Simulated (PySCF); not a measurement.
# C₆H₁₂O₂S: vibronic structure

What do calculations give for the vibronic structure of C₆H₁₂O₂S (`C[C@@H](C1CC1)S(C)(=O)=O`)?

Programs: PySCF 2.14.0, with routines of our own; each step states its level. All values are computed. Atoms count from 0.

## (1) The system as given

21 atoms, charge 0, multiplicity 1; geometry from: GFN2-xTB.

## (2) Vibronic structure: TDDFT B3LYP/def2-SV(P)

The job: settings as JSON, then the geometry in Å.

```
{"job": {"kind": "vib", "xc": "B3LYP", "basis": "def2-SV(P)", "tda": false}, "charge": 0, "multiplicity": 1}
C     -0.199859     1.918039     1.050358
C      0.096595     0.503269     0.590046
C     -0.987352    -0.090728    -0.257373
C     -1.270442    -1.563462    -0.222239
C     -2.249033    -0.601277     0.377259
S      1.606704     0.641587    -0.446488
C      2.005161    -1.058321    -0.966765
O      1.284357     1.401288    -1.624029
O      2.686896     1.115973     0.376518
H      0.658733     2.314290     1.587378
H     -0.380562     2.546529     0.181294
H     -1.074743     1.944648     1.696915
H      0.368654    -0.137962     1.427664
H     -1.077345     0.414880    -1.211145
H     -1.534481    -2.060715    -1.142990
H     -0.695266    -2.180346     0.451969
H     -3.185561    -0.431543    -0.130024
H     -2.325217    -0.561716     1.453068
H      2.087758    -1.671322    -0.079614
H      1.222124    -1.407949    -1.625080
H      2.953956    -1.018221    -1.487194
```

Level: TDDFT B3LYP/def2-SV(P) vertical-gradient vibronic structure (displaced harmonic oscillators, Condon), gas phase.

Started as:

```bash
$ OMP_NUM_THREADS=1 python excited_run.py task.json out
```

This one command runs all jobs of the session in turn.

The log of the run:

```text
final grid: 77424 points
cycle   1  E = -783.6712466146  dE =  1.876e+00  |g| = 1.238e+00  |ddm| = 4.848e+00
cycle   2  E = -782.7854089548  dE =  8.858e-01  |g| = 2.473e+00  |ddm| = 4.395e+00
cycle   3  E = -783.9586966282  dE = -1.173e+00  |g| = 2.535e-01  |ddm| = 3.361e+00
cycle   4  E = -783.9734759451  dE = -1.478e-02  |g| = 9.587e-02  |ddm| = 4.235e-01
cycle   5  E = -783.9757120397  dE = -2.236e-03  |g| = 2.117e-02  |ddm| = 1.209e-01
cycle   6  E = -783.9758149807  dE = -1.029e-04  |g| = 5.549e-03  |ddm| = 3.062e-02
cycle   7  E = -783.9758210981  dE = -6.117e-06  |g| = 2.317e-03  |ddm| = 7.672e-03
cycle   8  E = -783.9758221175  dE = -1.019e-06  |g| = 6.868e-04  |ddm| = 3.280e-03
cycle   9  E = -783.9758222029  dE = -8.538e-08  |g| = 2.282e-04  |ddm| = 1.023e-03
cycle  10  E = -783.9758222151  dE = -1.220e-08  |g| = 3.823e-05  |ddm| = 3.285e-04
cycle  11  E = -783.9758222154  dE = -3.217e-10  |g| = 1.159e-05  |ddm| = 6.324e-05
converged SCF energy = -783.9758222154

Singlet excitations (eV, f): 7.595 (0.0010)  7.946 (0.1690)  8.017 (0.0077)  8.095 (0.0034)  8.187 (0.0139)  8.397 (0.0334)

State S1  7.5946 eV  f = 0.00096  H->L 0.95
  relaxed dipole 2.945 D, largest gradient of the excitation energy 0.0391 Eh/bohr
  mode    cm-1        S   lambda/meV  Raman
    4    139.6    8.9613     155.1   0.235
    5    171.6    2.8288      60.2   0.112
    2     81.6    5.6109      56.7   0.050
    3    124.5    3.1308      48.3   0.065
   46   2978.2    0.0839      31.0   1.000
   36   1262.3    0.1473      23.0   0.315
   27   1080.4    0.1543      20.7   0.242
   15    657.7    0.2523      20.6   0.147
   29   1107.4    0.1458      20.0   0.240
   16    717.2    0.2028      18.0   0.140
   22    975.2    0.1440      17.4   0.184
   45   1491.6    0.0938      17.3   0.280
  reorganisation energy 0.6741 eV, total S 23.898, 0-0 6.9205 eV

State S2  7.9456 eV  f = 0.16897  H->L+1 0.79, H->L+2 0.13
  relaxed dipole 3.230 D, largest gradient of the excitation energy 0.0622 Eh/bohr
  mode    cm-1        S   lambda/meV  Raman
    8    252.4   13.2904     415.9   0.549
   15    657.7    3.5691     291.0   1.000
   13    471.8    3.9987     233.9   0.577
   18    839.7    1.6095     167.6   0.735
    6    188.0    3.9081      91.1   0.089
    5    171.6    3.7648      80.1   0.072
   28   1104.6    0.5693      78.0   0.450
   12    423.3    1.2574      66.0   0.146
   10    300.0    1.6018      59.6   0.093
   14    489.9    0.9559      58.1   0.149
   29   1107.4    0.3109      42.7   0.247
    7    213.3    1.2671      33.5   0.037
  reorganisation energy 1.8477 eV, total S 39.352, 0-0 6.0979 eV

State S6  8.3971 eV  f = 0.03336  H->L+3 0.80
  relaxed dipole 1.705 D, largest gradient of the excitation energy 0.0510 Eh/bohr
  mode    cm-1        S   lambda/meV  Raman
   15    657.7    1.6803     137.0   1.000
   16    717.2    0.6638      59.0   0.470
   13    471.8    0.6741      39.4   0.206
   29   1107.4    0.2779      38.2   0.469
   11    356.4    0.8178      36.1   0.143
   26   1073.4    0.1609      21.4   0.255
   22    975.2    0.1442      17.4   0.189
   45   1491.6    0.0937      17.3   0.287
   10    300.0    0.4500      16.7   0.056
   28   1104.6    0.1204      16.5   0.202
   27   1080.4    0.1112      14.9   0.179
   36   1262.3    0.0933      14.6   0.205
  reorganisation energy 0.5673 eV, total S 7.723, 0-0 7.8299 eV
  absorption maximum 8.336 eV, width 0.576 eV

State T1  7.2034 eV  f = 0.00000  H->L+1 0.62, H->L+3 0.15, H->L+2 0.12
  relaxed dipole 3.546 D, largest gradient of the excitation energy 0.1214 Eh/bohr
  mode    cm-1        S   lambda/meV  Raman
   15    657.7   13.4935    1100.3   1.000
    8    252.4   19.8990     622.8   0.217
   13    471.8    6.6334     388.0   0.253
   10    300.0    6.6836     248.6   0.103
   18    839.7    1.8757     195.3   0.227
   12    423.3    3.3901     177.9   0.104
    6    188.0    7.2156     168.1   0.044
   14    489.9    2.3092     140.3   0.095
   28   1104.6    1.0217     139.9   0.214
    5    171.6    4.9211     104.7   0.025
   25   1022.4    0.3487      44.2   0.062
   29   1107.4    0.3172      43.6   0.067
  reorganisation energy 3.7607 eV, total S 77.947, 0-0 3.4427 eV
```

It took 31 s on 1 thread of AMD EPYC 9R45, shared host; peak memory 0.94 GiB.

## (3) Vibronic structure: B97-D/6-31G+

Settings changed since step 2:

```diff
@@ -1,2 +1,2 @@
-{"job": {"kind": "vib", "xc": "B3LYP", "basis": "def2-SV(P)", "tda": false}, "charge": 0, "multiplicity": 1}
+{"job": {"kind": "vib", "xc": "B97-D", "basis": "6-31G+", "tda": false, "nbright": 1, "scf": {"max_cycle": 68}, "maxiter": 30}, "charge": 0, "multiplicity": 1}
 C     -0.199859     1.918039     1.050358
```

With the program's defaults for keys left out, this is: B97-D/6-31G+.

The log of the run:

```text
KeyError: 'Basis set 6-31G+ does not exist'
```

Hardware: 1 thread of AMD EPYC 9R45, shared host.

**What went wrong.** The input was refused with the message shown. The remedy is to check the setting that the message names.

## (4) Summary of results

```
                                                                                        quantity                               value
S1: vertical, reorganisation, 0-0, total S (step 2, TDDFT B3LYP/def2-SV(P), modes from GFN2-xTB)           7.59, 0.67, 6.92 eV; 23.9
S2: vertical, reorganisation, 0-0, total S (step 2, TDDFT B3LYP/def2-SV(P), modes from GFN2-xTB)           7.95, 1.85, 6.10 eV; 39.4
S6: vertical, reorganisation, 0-0, total S (step 2, TDDFT B3LYP/def2-SV(P), modes from GFN2-xTB)            8.40, 0.57, 7.83 eV; 7.7
                                                                                            runs  1 failed, 0 ended on unsound input
```

In words: In step 2 the harmonic model is doubtful. Where the total S runs above about 15, the geometry moves far on excitation and the harmonic model is stretched, so its 0-0 value is in doubt. The vibronic model keeps the ground-state modes (from xTB) and shifts them along the gradient alone, so it can miss much of the relaxation that a full optimisation finds.
